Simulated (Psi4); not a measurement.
# GaNH3 (SMILES [NH2][GaH]) at UCCSD/def2-TZVP

What is the vertical ionisation energy of GaNH3 at UCCSD/def2-TZVP? 

Program for the calculation: Psi4 1.11.

## Step 1: The structure to begin with

GaNH3 has 5 atoms, charge 0, and is taken as a doublet. As SMILES, `[NH2][GaH]`. Geometry: relaxed at PBE0-D4/def2-TZVP. This is one conformer, not always the lowest.

Bond lengths: N1–Ga2 1.825 Å, N1–H3 1.008 Å, N1–H4 1.006 Å, Ga2–H5 1.594 Å. Angles: N1–Ga2–H5 116.9°, Ga2–N1–H3 123.8°, Ga2–N1–H4 124.3°, H3–N1–H4 111.9°.

## Step 2: A single-point energy at UCCSD/def2-TZVP

calc.py reads:

```python
import psi4

psi4.set_memory(2200000000)
psi4.set_num_threads(1)
psi4.core.set_output_file('output.dat', False)

geom = psi4.geometry("""
0 2
N     -0.211900    -0.684000     0.064700
Ga     0.815500     0.782900     0.417000
H     -0.946800    -0.701300    -0.625100
H     -0.115200    -1.569300     0.532000
H      0.508200     2.097900    -0.430100
symmetry c1
""")

options = {'reference': 'uhf', 'puream': True, 'e_convergence': 1e-09, 'd_convergence': 1e-08, 'scf_type': 'pk', 'num_frozen_docc': 10, 'maxiter': 100}
psi4.set_options(options)

e = psi4.energy("ccsd/def2-TZVP")
print(f'total energy {e:.8f} hartree = {e * 27.211386:.5f} eV')
```

Command:

```
python calc.py
```

output.dat:

```text
[...]
  Running in c1 symmetry.
[...]
  Nuclear repulsion =   95.419926874908640
[...]
  Multiplicity = 2
[...]
  Nalpha       = 21
  Nbeta        = 20
[...]
    Number of basis functions: 97
[...]
   @UHF iter   1: -1977.82983055121758   -2.97228e+00   3.04336e-02 ADIIS/DIIS
[...]
   @UHF iter  16: -1979.45104838716202    6.82121e-13   4.34961e-09 DIIS
[...]
   @S^2 Observed:                7.568445865E-01
[...]
    Orbital Energies [Eh]
    ---------------------
    Alpha Occupied:
       1A   -378.804581     2A    -48.156026     3A    -42.484211
       4A    -42.483295     5A    -42.481006     6A    -15.528072
       7A     -6.386565     8A     -4.480291     9A     -4.478729
      10A     -4.473244    11A     -1.200811    12A     -1.190101
      13A     -1.190035    14A     -1.187609    15A     -1.183783
      16A     -1.090366    17A     -0.639561    18A     -0.609119
      19A     -0.476836    20A     -0.391121    21A     -0.303058
    Alpha Virtual:
      22A      0.058121    23A      0.114634    24A      0.171062
      25A      0.196181    26A      0.212127    27A      0.277450
[...]
  @UHF Final Energy: -1979.45104838716202
   => Energetics <=
    Nuclear Repulsion Energy =             95.4199268749086400
    One-Electron Energy =               -2951.7071348753152051
    Two-Electron Energy =                 876.8361596132444902
    Total Energy =                      -1979.4510483871622455
  UHF NO Occupations:
  HONO-2 :   19  A 1.9994337
  HONO-1 :   20  A 1.9974908
[...]
 Multipole Moments:
 ------------------------------------------------------------------------------------
     Multipole            Electronic (a.u.)      Nuclear  (a.u.)        Total (a.u.)
 ------------------------------------------------------------------------------------
 L = 1.  Multiply by 2.5417464519 to convert [e a0] to [Debye]
 Dipole X            :          3.4690722           -3.5661113           -0.0970391
 Dipole Y            :          3.0537140           -3.3622894           -0.3085755
 Dipole Z            :          1.9926385           -1.9542468            0.0383917
 Magnitude           :                                                    0.3257443
[...]
      * MP2 total energy                      = -1979.870330306094957
[...]
      * CCSD total energy                     = -1979.880403655982718
```

On the terminal:

```text
total energy -1979.88040366 hartree = -53875.28990 eV
```

Run time: 67 s. Hardware: 1 thread of AMD EPYC 7R43 (Zen 3), shared host; peak memory 0.78 GiB.

## Step 3: The singlet cation

gah3n.xyz reads:

```xyz
5
GaH3N
N     -0.211900    -0.684000     0.064700
Ga     0.815500     0.782900     0.417000
H     -0.946800    -0.701300    -0.625100
H     -0.115200    -1.569300     0.532000
H      0.508200     2.097900    -0.430100
```

run_ase.py reads:

```python
import numpy as np
from ase.calculators.psi4 import Psi4
from ase.io import read

a = read('gah3n.xyz')
calc = Psi4(atoms=a, method='ccsd', basis='def2-TZVP', memory='2200MB', num_threads=1, charge=1, multiplicity=1, label='calc', reference='rhf')
calc.psi4.set_options({'puream': True, 'e_convergence': 1e-09, 'd_convergence': 1e-08, 'scf_type': 'pk', 'num_frozen_docc': 10})
a.calc = calc

print(f'energy: {a.get_potential_energy():.6f} eV')
```

Command:

```
python run_ase.py
```

calc.dat:

```text
[...]
  Running in c1 symmetry.
[...]
  Nuclear repulsion =   95.419926874908640
[...]
  Multiplicity = 1
[...]
  Nalpha       = 20
  Nbeta        = 20
[...]
    Number of basis functions: 97
[...]
   @RHF iter   1: -1977.78683400196223   -2.92928e+00   2.93081e-02 DIIS/ADIIS
[...]
   @RHF iter  12: -1979.16984120902521   -1.59162e-12   4.35419e-09 DIIS
[...]
    Orbital Energies [Eh]
    ---------------------
    Doubly Occupied:
       1A   -379.115009     2A    -48.464644     3A    -42.793364
       4A    -42.792728     5A    -42.789304     6A    -15.754824
       7A     -6.692797     8A     -4.786405     9A     -4.786361
      10A     -4.779401    11A     -1.500741    12A     -1.500055
      13A     -1.498798    14A     -1.491070    15A     -1.489525
      16A     -1.310565    17A     -0.851825    18A     -0.826749
      19A     -0.699578    20A     -0.609634
[...]
  @RHF Final Energy: -1979.16984120902521
   => Energetics <=
    Nuclear Repulsion Energy =             95.4199268749086400
    One-Electron Energy =               -2940.1127851017004105
    Two-Electron Energy =                 865.5230170177668469
    Total Energy =                      -1979.1698412090249803
[...]
 Multipole Moments:
 ------------------------------------------------------------------------------------
     Multipole            Electronic (a.u.)      Nuclear  (a.u.)        Total (a.u.)
 ------------------------------------------------------------------------------------
 L = 1.  Multiply by 2.5417464519 to convert [e a0] to [Debye]
 Dipole X            :          4.1398378           -3.5661113            0.5737265
 Dipole Y            :          3.4436369           -3.3622894            0.0813474
 Dipole Z            :          2.4633192           -1.9542468            0.5090724
 Magnitude           :                                                    0.7713198
[...]
      * MP2 total energy                      = -1979.582649244661070
[...]
      * CCSD total energy                     = -1979.591935076522304
```

On the terminal:

```text
energy: -53867.440316 eV
```

Run time: 32 s. Hardware: 1 thread of AMD EPYC 7R43 (Zen 3), shared host; peak memory 0.74 GiB.

## Step 4: What came out

Level: UCCSD/def2-TZVP, 10 core orbitals frozen.

| quantity | value |
| --- | --- |
| doublet GaNH3: total energy | -1979.88040 Eh |
| doublet GaNH3: HOMO energy (Hartree–Fock orbitals) (highest over α and β) | -8.25 eV |
| doublet GaNH3: LUMO energy (Hartree–Fock orbitals) (lowest over α and β) | 1.24 eV |
| doublet GaNH3: correlation energy (10 core orbitals frozen) | -429.4 mEh |
| doublet GaNH3: ⟨S²⟩ of the reference determinant | 0.757 |
| doublet GaNH3: T1 diagnostic | 0.023 |
| singlet cation: total energy | -1979.59194 Eh |
| singlet cation: HOMO energy (Hartree–Fock orbitals) | -16.59 eV |
| singlet cation: LUMO energy (Hartree–Fock orbitals) | -7.05 eV |
| singlet cation: HOMO–LUMO gap (Hartree–Fock orbitals) | 9.54 eV |
| singlet cation: correlation energy (10 core orbitals frozen) | -422.1 mEh |
| singlet cation: T1 diagnostic | 0.018 |
| vertical ionisation energy (to the singlet cation) | 7.850 eV |

The vertical ionisation energy comes to 7.85 eV (757 kJ/mol). Only the singlet of the ionised species was computed; a triplet could lie lower.
